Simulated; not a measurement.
# Mg8Si4O16 slab, Mg8Si4CO17 slab: single point

Aim: for Mg8Si4O16 slab, Mg8Si4CO17 slab, 7 runs in a chain (single point).

Computed with an electronic-structure code (DFT r2SCAN, scalar-relativistic, plane waves, PAW, and further levels as typed in the inputs, unless a step's input says otherwise).

**1. The structure to begin with**

The structure is monoclinic, space group Pm (No. 6). Conventional cell: a = 4.756 Å, b = 5.980 Å, c = 26.648 Å, α = 90.00°, β = 90.00°, γ = 90.00°. Mg (site symmetry 1) has 6 O at 2.07 to 2.13 Å and 2 Si at 2.70 Å as nearest neighbours. Mg (site symmetry 1) has 6 O at 2.02 to 2.18 Å and 2 Si at 2.68 to 2.71 Å as nearest neighbours. Mg (site symmetry m) has 6 O at 2.05 to 2.21 Å as nearest neighbours. Around Mg (site symmetry m) lie 6 O at 2.03 to 2.22 Å and 1 Si at 2.76 Å. Mg (site symmetry m) is surrounded by 3 O at 1.86 to 1.90 Å. Around Mg (site symmetry m) lie 3 O at 2.05 to 2.07 Å. Si (site symmetry m) is surrounded by 4 O at 1.61 to 1.66 Å. Si (site symmetry m) is surrounded by 4 O at 1.62 to 1.69 Å. Only part of the 22 independent sites is listed.

Coordinates:

```
CELL_PARAMETERS angstrom
4.75600 0.00000 0.00000
0.00000 5.98000 0.00000
0.00000 0.00000 26.64766
ATOMIC_POSITIONS crystal
Mg 0.00000 0.00000 0.40424
Mg 0.50922 0.00862 0.59603
Mg 0.00000 0.50000 0.40424
Mg 0.50922 0.49138 0.59603
Mg 0.99713 0.25000 0.51129
Mg 0.48985 0.75000 0.48862
Mg 0.04633 0.75000 0.66537
Mg 0.50850 0.25000 0.31898
Si 0.42650 0.25000 0.44025
Si 0.92484 0.75000 0.55725
Si 0.57350 0.75000 0.36824
Si 0.08528 0.25000 0.63411
O 0.76590 0.25000 0.43933
O 0.26518 0.75000 0.56147
O 0.23410 0.75000 0.36916
O 0.74880 0.25000 0.62808
O 0.23390 0.25000 0.57645
O 0.72160 0.75000 0.42450
O 0.76735 0.75000 0.61430
O 0.27840 0.25000 0.38398
O 0.27750 0.03310 0.46671
O 0.77617 0.96867 0.53143
O 0.72250 0.53310 0.34177
O 0.22478 0.47371 0.65983
O 0.72250 0.96690 0.34177
O 0.22478 0.02629 0.65983
O 0.27750 0.46690 0.46671
O 0.77617 0.53133 0.53143
```

**2. Single point: Mg8Si4O16 slab, no spin**

It takes the final geometry of an earlier run.

A dipole layer in the vacuum cancels the field that periodic copies would set up if the slab's two faces differ.

Input file input.yaml:

```yaml
crystal:
  lattice:
    - [4.756, 0.0, 0.0]
    - [0.0, 5.98, 0.0]
    - [0.0, 0.0, 26.6476564]
  atoms:
    - { symbol: Mg, position: [0.0, 0.0, 0.4042411099] }
    - { symbol: Mg, position: [0.5092164347, 0.0086190109, 0.5960255136] }
    - { symbol: Mg, position: [0.0, 0.5, 0.4042411099] }
    - { symbol: Mg, position: [0.5092164347, 0.4913809891, 0.5960255136] }
    - { symbol: Mg, position: [0.9971337068, 0.25, 0.5112925794] }
    - { symbol: Mg, position: [0.4898508969, 0.75, 0.4886220544] }
    - { symbol: Mg, position: [0.0463342207, 0.75, 0.6653676199] }
    - { symbol: Mg, position: [0.5085, 0.25, 0.3189773942] }
    - { symbol: Si, position: [0.4265, 0.25, 0.4402464526] }
    - { symbol: Si, position: [0.9248422297, 0.75, 0.5572509964] }
    - { symbol: Si, position: [0.5735, 0.75, 0.3682357673] }
    - { symbol: Si, position: [0.0852838568, 0.25, 0.634114202] }
    - { symbol: O, position: [0.7659, 0.25, 0.4393271672] }
    - { symbol: O, position: [0.265180922, 0.75, 0.5614694491] }
    - { symbol: O, position: [0.2341, 0.75, 0.3691550526] }
    - { symbol: O, position: [0.7487972937, 0.25, 0.6280802221] }
    - { symbol: O, position: [0.2338968942, 0.25, 0.5764476357] }
    - { symbol: O, position: [0.7216, 0.75, 0.4245036911] }
    - { symbol: O, position: [0.7673482432, 0.75, 0.6143001832] }
    - { symbol: O, position: [0.2784, 0.25, 0.3839785288] }
    - { symbol: O, position: [0.2775, 0.0331, 0.4667142098] }
    - { symbol: O, position: [0.7761689553, 0.9686656627, 0.5314332528] }
    - { symbol: O, position: [0.7225, 0.5331, 0.34176801] }
    - { symbol: O, position: [0.2247758614, 0.4737137182, 0.6598341714] }
    - { symbol: O, position: [0.7225, 0.9669, 0.34176801] }
    - { symbol: O, position: [0.2247758614, 0.0262862818, 0.6598341714] }
    - { symbol: O, position: [0.2775, 0.4669, 0.4667142098] }
    - { symbol: O, position: [0.7761689553, 0.5313343373, 0.5314332528] }
scf:
  occupations: { method: gaussian, width: 0.02 }
output:
  forces: true
hamiltonian:
  xc: r2scan
kpoints:
  mp_grid: { grid: [4, 3, 1] }
efield:
  axis: 3
  dipole_correction: true
```

Run with:

```console
> dft run input.yaml --threads 8 --pin off --max-ram 12288MiB --backend cpu --events-out ev --progress --plain --runs-dir out
```

What it wrote, shortened:

```text
Warning: RAYON_NUM_THREADS=8 ignored (pool sized by the plan → 8); use --threads N
[...]
Pseudopotentials: kind: paw
Pseudopotential: Mg, paw, valence charge 10, recommended cutoff 500 eV (meta_gga), Mg.paw
Pseudopotential: Si, paw, valence charge 4, recommended cutoff 500 eV (meta_gga), Si.paw
Pseudopotential: O, paw, valence charge 6, recommended cutoff 500 eV (meta_gga), O.paw
Functional definition: r2SCAN
[...]
Crystal: 28 atoms, lattice volume = 757.883 Å³
Basis set: ecut = 500 eV, 19229 PW (Γ), exchange–correlation on 144×180×800 points (64 copies of the dense FFT grid, shifted against one another)
Bands: 124, of which v1, the nominal top of the filled ones, is band 96 counted from 1 (95 counted from 0)
Symmetry: 2 space group operations
Space group: Pm (ITA 6), of the structure as read, at distance tolerance 9.1e-5 Å
k-points: 6 of 12 (time reversal used)
[...]
SCF iter   1: F=—  HF=-27103.412610 eV  |F-HF|=—  |Δ(HF+E_count)|=         —  Δρ=6.02e-3  dr2=3.00e-1  dr2_τ=1.65e0  ethr=1.77e-3  p=-0.172 e·Å  D=-4.11e-2 V/Å  ΔV_dip=1.10 eV  dr2_dipole=9.85e-3  V_vac-E_F(+/−)=4.32/3.23 eV  ⟨swp⟩=7.8  Hψ=3385  notcnv=0  defer=51
[...]
SCF iter   8: F=-27104.172137 eV  HF=-27104.172137 eV  |F-HF|=2.92e-8  |Δ(HF+E_count)|=   5.60e-7  Δρ=3.21e-6  dr2=7.12e-8  dr2_τ=8.35e-9  ethr=5.21e-11  p=-0.303 e·Å  D=-7.24e-2 V/Å  ΔV_dip=1.93 eV  dr2_dipole=2.61e-10  V_vac-E_F(+/−)=4.52/2.59 eV  ⟨swp⟩=17.0  Hψ=4764  notcnv=0
[...]
SCF converged after 8 iterations
Free energy (F): -27104.172137 eV
[...]
E sigma→0 (E₀):  -27104.172137 eV
Fermi energy:    0.455632 eV
Dipole field:    D = -0.072396 V/Å  (p = -0.303216 e·Å, saw-weighted, corrected)
Work function:   Φ+ = 4.5215 eV   Φ− = 2.5923 eV
Levels:          The Fermi level and band energies are counted from a zero that moves with the ramp; work functions are not
[...]
--- Forces (eV/Å), atoms counted from 1 ---
  atom   1  Mg    -0.00456845    -0.53905704    -0.26681554
  atom   2  Mg    -0.00372793     0.00643206     0.06272673
  atom   3  Mg    -0.00456845     0.53905704    -0.26681554
  atom   4  Mg    -0.00372793    -0.00643206     0.06272673
  atom   5  Mg     0.00553684     0.00000000    -0.01731860
  atom   6  Mg     0.02396644    -0.00000000     0.00588300
  atom   7  Mg     0.04262835     0.00000000    -0.02711276
  atom   8  Mg     1.22139395    -0.00000000     3.49632803
[...]
--- Band table (eV; the first three rows and the last of 6) ---
[...]
```

It took 25 s on 8 threads of Arm Neoverse V1, shared host; peak memory 3.9 GiB.

**3. Single point: Mg8Si4CO17 slab, r2SCAN+rVV10**

It takes the final geometry of an earlier run.

Input file input.yaml:

```yaml
crystal:
  lattice:
    - [4.756, 0.0, 0.0]
    - [0.0, 5.98, 0.0]
    - [0.0, 0.0, 26.6476564]
  atoms:
    - { symbol: Mg, position: [0.0, 0.0, 0.4042411099] }
    - { symbol: Mg, position: [0.5080284103, 0.0080216756, 0.5960721846] }
    - { symbol: Mg, position: [0.0, 0.5, 0.4042411099] }
    - { symbol: Mg, position: [0.5080422903, 0.4921311665, 0.5960994006] }
    - { symbol: Mg, position: [0.9972791546, 0.2500497872, 0.5113222554] }
    - { symbol: Mg, position: [0.4896672847, 0.7500046799, 0.4886200494] }
    - { symbol: Mg, position: [0.0323094867, 0.7501125928, 0.6671275651] }
    - { symbol: Mg, position: [0.5085, 0.25, 0.3189773942] }
    - { symbol: Si, position: [0.4265, 0.25, 0.4402464526] }
    - { symbol: Si, position: [0.9248830062, 0.7500514398, 0.5571272501] }
    - { symbol: Si, position: [0.5735, 0.75, 0.3682357673] }
    - { symbol: Si, position: [0.0853465373, 0.2500903715, 0.6347839086] }
    - { symbol: O, position: [0.7659, 0.25, 0.4393271672] }
    - { symbol: O, position: [0.2652356419, 0.7500635206, 0.5611431921] }
    - { symbol: O, position: [0.2341, 0.75, 0.3691550526] }
    - { symbol: O, position: [0.7480675244, 0.2500191502, 0.6289468239] }
    - { symbol: O, position: [0.2329338623, 0.2501169377, 0.5770480667] }
    - { symbol: O, position: [0.7216, 0.75, 0.4245036911] }
    - { symbol: O, position: [0.7663320856, 0.7500586849, 0.6138504606] }
    - { symbol: O, position: [0.2784, 0.25, 0.3839785288] }
    - { symbol: O, position: [0.2775, 0.0331, 0.4667142098] }
    - { symbol: O, position: [0.7762964669, 0.9691246617, 0.5313760214] }
    - { symbol: O, position: [0.7225, 0.5331, 0.34176801] }
    - { symbol: O, position: [0.222914835, 0.475411625, 0.6604773095] }
    - { symbol: O, position: [0.7225, 0.9669, 0.34176801] }
    - { symbol: O, position: [0.2230636308, 0.0247665495, 0.6604519897] }
    - { symbol: O, position: [0.2775, 0.4669, 0.4667142098] }
    - { symbol: O, position: [0.7762903137, 0.5309754034, 0.5313787396] }
    - { symbol: C, position: [-0.3094198119, 0.7545350989, 0.7316176626] }
    - { symbol: O, position: [-0.4827233839, 0.7570759452, 0.7606280148] }
scf:
  occupations: { method: gaussian, width: 0.02 }
output:
  forces: true
hamiltonian:
  xc: r2scan
  dispersion: rvv10
kpoints:
  mp_grid: { grid: [4, 3, 1] }
efield:
  axis: 3
  dipole_correction: true
```

Run with:

```console
> dft run input.yaml --threads 8 --pin off --max-ram 12288MiB --backend cpu --events-out ev --progress --plain --runs-dir out
```

What it wrote, shortened:

```text
[...]
SCF converged after 9 iterations
Free energy (F): -27912.447661 eV
[...]
E sigma→0 (E₀):  -27912.447661 eV
Fermi energy:    0.802667 eV
Dipole field:    D = -0.046056 V/Å  (p = -0.192896 e·Å, saw-weighted, corrected)
Work function:   Φ+ = 3.8889 eV   Φ− = 2.6616 eV
Levels:          The Fermi level and band energies are counted from a zero that moves with the ramp; work functions are not
[...]
--- Forces (eV/Å), atoms counted from 1 ---
  atom   1  Mg    -0.00837004    -0.53688018    -0.25715801
  atom   2  Mg    -0.00276668    -0.00063150     0.04127068
  atom   3  Mg    -0.00841646     0.53695692    -0.25753221
  atom   4  Mg    -0.00257363     0.00048562     0.04095492
  atom   5  Mg     0.00189586     0.00008752    -0.02030657
  atom   6  Mg     0.02088979    -0.00001147     0.00356394
  atom   7  Mg     0.05156243     0.00088709    -0.04270892
  atom   8  Mg     1.21343000     0.00000255     3.48841257
[...]
--- Band table (eV; the first three rows and the last of 7) ---
[...]
```

It took 59 s on 8 threads of Arm Neoverse V1, shared host; peak memory 5 GiB.

**4. Single point: Mg8Si4O16 slab**

It takes the final geometry of an earlier run.

Input file input.yaml:

```yaml
crystal:
  lattice:
    - [4.756, 0.0, 0.0]
    - [0.0, 5.98, 0.0]
    - [0.0, 0.0, 26.6476564]
  atoms:
    - { symbol: Mg, position: [0.0, 0.0, 0.4042411099] }
    - { symbol: Mg, position: [0.5092164347, 0.0086190109, 0.5960255136] }
    - { symbol: Mg, position: [0.0, 0.5, 0.4042411099] }
    - { symbol: Mg, position: [0.5092164347, 0.4913809891, 0.5960255136] }
    - { symbol: Mg, position: [0.9971337068, 0.25, 0.5112925794] }
    - { symbol: Mg, position: [0.4898508969, 0.75, 0.4886220544] }
    - { symbol: Mg, position: [0.0463342207, 0.75, 0.6653676199] }
    - { symbol: Mg, position: [0.5085, 0.25, 0.3189773942] }
    - { symbol: Si, position: [0.4265, 0.25, 0.4402464526] }
    - { symbol: Si, position: [0.9248422297, 0.75, 0.5572509964] }
    - { symbol: Si, position: [0.5735, 0.75, 0.3682357673] }
    - { symbol: Si, position: [0.0852838568, 0.25, 0.634114202] }
    - { symbol: O, position: [0.7659, 0.25, 0.4393271672] }
    - { symbol: O, position: [0.265180922, 0.75, 0.5614694491] }
    - { symbol: O, position: [0.2341, 0.75, 0.3691550526] }
    - { symbol: O, position: [0.7487972937, 0.25, 0.6280802221] }
    - { symbol: O, position: [0.2338968942, 0.25, 0.5764476357] }
    - { symbol: O, position: [0.7216, 0.75, 0.4245036911] }
    - { symbol: O, position: [0.7673482432, 0.75, 0.6143001832] }
    - { symbol: O, position: [0.2784, 0.25, 0.3839785288] }
    - { symbol: O, position: [0.2775, 0.0331, 0.4667142098] }
    - { symbol: O, position: [0.7761689553, 0.9686656627, 0.5314332528] }
    - { symbol: O, position: [0.7225, 0.5331, 0.34176801] }
    - { symbol: O, position: [0.2247758614, 0.4737137182, 0.6598341714] }
    - { symbol: O, position: [0.7225, 0.9669, 0.34176801] }
    - { symbol: O, position: [0.2247758614, 0.0262862818, 0.6598341714] }
    - { symbol: O, position: [0.2775, 0.4669, 0.4667142098] }
    - { symbol: O, position: [0.7761689553, 0.5313343373, 0.5314332528] }
scf:
  occupations: { method: gaussian, width: 0.02 }
output:
  forces: true
hamiltonian:
  xc: r2scan
  dispersion: rvv10
kpoints:
  mp_grid: { grid: [4, 3, 1] }
efield:
  axis: 3
  dipole_correction: true
```

Run with:

```console
> dft run input.yaml --threads 8 --pin off --max-ram 12288MiB --backend cpu --events-out ev --progress --plain --runs-dir out
```

What it wrote, shortened:

```text
[...]
SCF converged after 8 iterations
Free energy (F): -27094.120452 eV
[...]
E sigma→0 (E₀):  -27094.120452 eV
Fermi energy:    0.406088 eV
Dipole field:    D = -0.071745 V/Å  (p = -0.300489 e·Å, saw-weighted, corrected)
Work function:   Φ+ = 4.5727 eV   Φ− = 2.6608 eV
Levels:          The Fermi level and band energies are counted from a zero that moves with the ramp; work functions are not
[...]
--- Forces (eV/Å), atoms counted from 1 ---
  atom   1  Mg    -0.00519447    -0.53835379    -0.25786082
  atom   2  Mg    -0.00531583     0.00520526     0.05191885
  atom   3  Mg    -0.00519447     0.53835379    -0.25786082
  atom   4  Mg    -0.00531583    -0.00520526     0.05191885
  atom   5  Mg     0.00402180     0.00000000    -0.01716823
  atom   6  Mg     0.02079725    -0.00000000     0.00710992
  atom   7  Mg     0.03909172     0.00000000    -0.03327982
  atom   8  Mg     1.21312477    -0.00000000     3.48848638
[...]
--- Band table (eV; the first three rows and the last of 6) ---
[...]
```

Wall time 40 s (8 threads of Arm Neoverse V1, shared host); peak memory 4.4 GiB.

**5. Single point: Mg8Si4CO17 slab, LDA**

It takes the final geometry of an earlier run.

Input file input.yaml:

```yaml
crystal:
  lattice:
    - [4.756, 0.0, 0.0]
    - [0.0, 5.98, 0.0]
    - [0.0, 0.0, 26.6476564]
  atoms:
    - { symbol: Mg, position: [0.0, 0.0, 0.4042411099] }
    - { symbol: Mg, position: [0.5080284103, 0.0080216756, 0.5960721846] }
    - { symbol: Mg, position: [0.0, 0.5, 0.4042411099] }
    - { symbol: Mg, position: [0.5080422903, 0.4921311665, 0.5960994006] }
    - { symbol: Mg, position: [0.9972791546, 0.2500497872, 0.5113222554] }
    - { symbol: Mg, position: [0.4896672847, 0.7500046799, 0.4886200494] }
    - { symbol: Mg, position: [0.0323094867, 0.7501125928, 0.6671275651] }
    - { symbol: Mg, position: [0.5085, 0.25, 0.3189773942] }
    - { symbol: Si, position: [0.4265, 0.25, 0.4402464526] }
    - { symbol: Si, position: [0.9248830062, 0.7500514398, 0.5571272501] }
    - { symbol: Si, position: [0.5735, 0.75, 0.3682357673] }
    - { symbol: Si, position: [0.0853465373, 0.2500903715, 0.6347839086] }
    - { symbol: O, position: [0.7659, 0.25, 0.4393271672] }
    - { symbol: O, position: [0.2652356419, 0.7500635206, 0.5611431921] }
    - { symbol: O, position: [0.2341, 0.75, 0.3691550526] }
    - { symbol: O, position: [0.7480675244, 0.2500191502, 0.6289468239] }
    - { symbol: O, position: [0.2329338623, 0.2501169377, 0.5770480667] }
    - { symbol: O, position: [0.7216, 0.75, 0.4245036911] }
    - { symbol: O, position: [0.7663320856, 0.7500586849, 0.6138504606] }
    - { symbol: O, position: [0.2784, 0.25, 0.3839785288] }
    - { symbol: O, position: [0.2775, 0.0331, 0.4667142098] }
    - { symbol: O, position: [0.7762964669, 0.9691246617, 0.5313760214] }
    - { symbol: O, position: [0.7225, 0.5331, 0.34176801] }
    - { symbol: O, position: [0.222914835, 0.475411625, 0.6604773095] }
    - { symbol: O, position: [0.7225, 0.9669, 0.34176801] }
    - { symbol: O, position: [0.2230636308, 0.0247665495, 0.6604519897] }
    - { symbol: O, position: [0.2775, 0.4669, 0.4667142098] }
    - { symbol: O, position: [0.7762903137, 0.5309754034, 0.5313787396] }
    - { symbol: C, position: [-0.3094198119, 0.7545350989, 0.7316176626] }
    - { symbol: O, position: [-0.4827233839, 0.7570759452, 0.7606280148] }
scf:
  occupations: { method: gaussian, width: 0.02 }
output:
  forces: true
hamiltonian:
  xc: lda
kpoints:
  mp_grid: { grid: [4, 3, 1] }
efield:
  axis: 3
  dipole_correction: true
```

Run with:

```console
> dft run input.yaml --threads 8 --pin off --max-ram 12288MiB --backend cpu --events-out ev --progress --plain --runs-dir out
```

What it wrote, shortened:

```text
Warning: RAYON_NUM_THREADS=8 ignored (pool sized by the plan → 8); use --threads N
[...]
Pseudopotentials: kind: paw
Pseudopotential: Mg, paw, valence charge 10, recommended cutoff 420 eV (normal), Mg.paw
Pseudopotential: Si, paw, valence charge 4, recommended cutoff 420 eV (normal), Si.paw
Pseudopotential: O, paw, valence charge 6, recommended cutoff 420 eV (normal), O.paw
Pseudopotential: C, paw, valence charge 4, recommended cutoff 420 eV (normal), C.paw
Functional definition: SPW92
[...]
Crystal: 30 atoms, lattice volume = 757.883 Å³
Basis set: ecut = 420 eV, 14745 PW (Γ)
Bands: 131, of which v1, the nominal top of the filled ones, is band 101 counted from 1 (100 counted from 0)
Symmetry: 1 space group operations
Space group: P1 (ITA 1), of the structure as read, at distance tolerance 9.1e-5 Å
k-points: 7 of 12 (time reversal used)
[...]
SCF converged after 9 iterations
Free energy (F): -27364.319259 eV
[...]
E sigma→0 (E₀):  -27364.319259 eV
Fermi energy:    0.598194 eV
Dipole field:    D = -0.040177 V/Å  (p = -0.168273 e·Å, saw-weighted, corrected)
Work function:   Φ+ = 4.0762 eV   Φ− = 3.0056 eV
Levels:          The Fermi level and band energies are counted from a zero that moves with the ramp; work functions are not
[...]
--- Forces (eV/Å), atoms counted from 1 ---
  atom   1  Mg    -0.00399403    -0.50985236    -0.25475014
  atom   2  Mg     0.00915735     0.01190424     0.04548307
  atom   3  Mg    -0.00404047     0.50992481    -0.25511046
  atom   4  Mg     0.00901018    -0.01209195     0.04533331
  atom   5  Mg    -0.00938236     0.00009110    -0.00246349
  atom   6  Mg     0.01863967    -0.00000703    -0.02794336
  atom   7  Mg     0.04122449     0.00161742    -0.14522405
  atom   8  Mg     1.23990552     0.00000168     3.54738983
[...]
--- Band table (eV; the first three rows and the last of 7) ---
[...]
```

It took 16 s on 8 threads of Arm Neoverse V1, shared host; peak memory 2.8 GiB.

**6. Single point: Mg8Si4O16 slab**

It takes the final geometry of an earlier run.

Input file input.yaml:

```yaml
crystal:
  lattice:
    - [4.756, 0.0, 0.0]
    - [0.0, 5.98, 0.0]
    - [0.0, 0.0, 26.6476564]
  atoms:
    - { symbol: Mg, position: [0.0, 0.0, 0.4042411099] }
    - { symbol: Mg, position: [0.5092164347, 0.0086190109, 0.5960255136] }
    - { symbol: Mg, position: [0.0, 0.5, 0.4042411099] }
    - { symbol: Mg, position: [0.5092164347, 0.4913809891, 0.5960255136] }
    - { symbol: Mg, position: [0.9971337068, 0.25, 0.5112925794] }
    - { symbol: Mg, position: [0.4898508969, 0.75, 0.4886220544] }
    - { symbol: Mg, position: [0.0463342207, 0.75, 0.6653676199] }
    - { symbol: Mg, position: [0.5085, 0.25, 0.3189773942] }
    - { symbol: Si, position: [0.4265, 0.25, 0.4402464526] }
    - { symbol: Si, position: [0.9248422297, 0.75, 0.5572509964] }
    - { symbol: Si, position: [0.5735, 0.75, 0.3682357673] }
    - { symbol: Si, position: [0.0852838568, 0.25, 0.634114202] }
    - { symbol: O, position: [0.7659, 0.25, 0.4393271672] }
    - { symbol: O, position: [0.265180922, 0.75, 0.5614694491] }
    - { symbol: O, position: [0.2341, 0.75, 0.3691550526] }
    - { symbol: O, position: [0.7487972937, 0.25, 0.6280802221] }
    - { symbol: O, position: [0.2338968942, 0.25, 0.5764476357] }
    - { symbol: O, position: [0.7216, 0.75, 0.4245036911] }
    - { symbol: O, position: [0.7673482432, 0.75, 0.6143001832] }
    - { symbol: O, position: [0.2784, 0.25, 0.3839785288] }
    - { symbol: O, position: [0.2775, 0.0331, 0.4667142098] }
    - { symbol: O, position: [0.7761689553, 0.9686656627, 0.5314332528] }
    - { symbol: O, position: [0.7225, 0.5331, 0.34176801] }
    - { symbol: O, position: [0.2247758614, 0.4737137182, 0.6598341714] }
    - { symbol: O, position: [0.7225, 0.9669, 0.34176801] }
    - { symbol: O, position: [0.2247758614, 0.0262862818, 0.6598341714] }
    - { symbol: O, position: [0.2775, 0.4669, 0.4667142098] }
    - { symbol: O, position: [0.7761689553, 0.5313343373, 0.5314332528] }
scf:
  occupations: { method: gaussian, width: 0.02 }
output:
  forces: true
hamiltonian:
  xc: lda
kpoints:
  mp_grid: { grid: [4, 3, 1] }
efield:
  axis: 3
  dipole_correction: true
```

Run with:

```console
> dft run input.yaml --threads 8 --pin off --max-ram 12288MiB --backend cpu --events-out ev --progress --plain --runs-dir out
```

What it wrote, shortened:

```text
[...]
SCF converged after 8 iterations
Free energy (F): -26568.102337 eV
[...]
E sigma→0 (E₀):  -26568.102337 eV
Fermi energy:    0.188816 eV
Dipole field:    D = -0.066769 V/Å  (p = -0.279649 e·Å, saw-weighted, corrected)
Work function:   Φ+ = 4.7836 eV   Φ− = 3.0044 eV
Levels:          The Fermi level and band energies are counted from a zero that moves with the ramp; work functions are not
[...]
--- Forces (eV/Å), atoms counted from 1 ---
  atom   1  Mg    -0.00093469    -0.51132071    -0.25535634
  atom   2  Mg     0.00239521     0.02249254     0.05435718
  atom   3  Mg    -0.00093469     0.51132071    -0.25535634
  atom   4  Mg     0.00239521    -0.02249254     0.05435718
  atom   5  Mg    -0.00426318    -0.00000000     0.00362390
  atom   6  Mg     0.01994281     0.00000000    -0.02567500
  atom   7  Mg     0.11617938     0.00000000    -0.25502726
  atom   8  Mg     1.23957352    -0.00000000     3.54733939
[...]
--- Band table (eV; the first three rows and the last of 6) ---
[...]
```

It took 11 s on 8 threads of Arm Neoverse V1, shared host; peak memory 2.3 GiB.

[end of part 1 of 2]
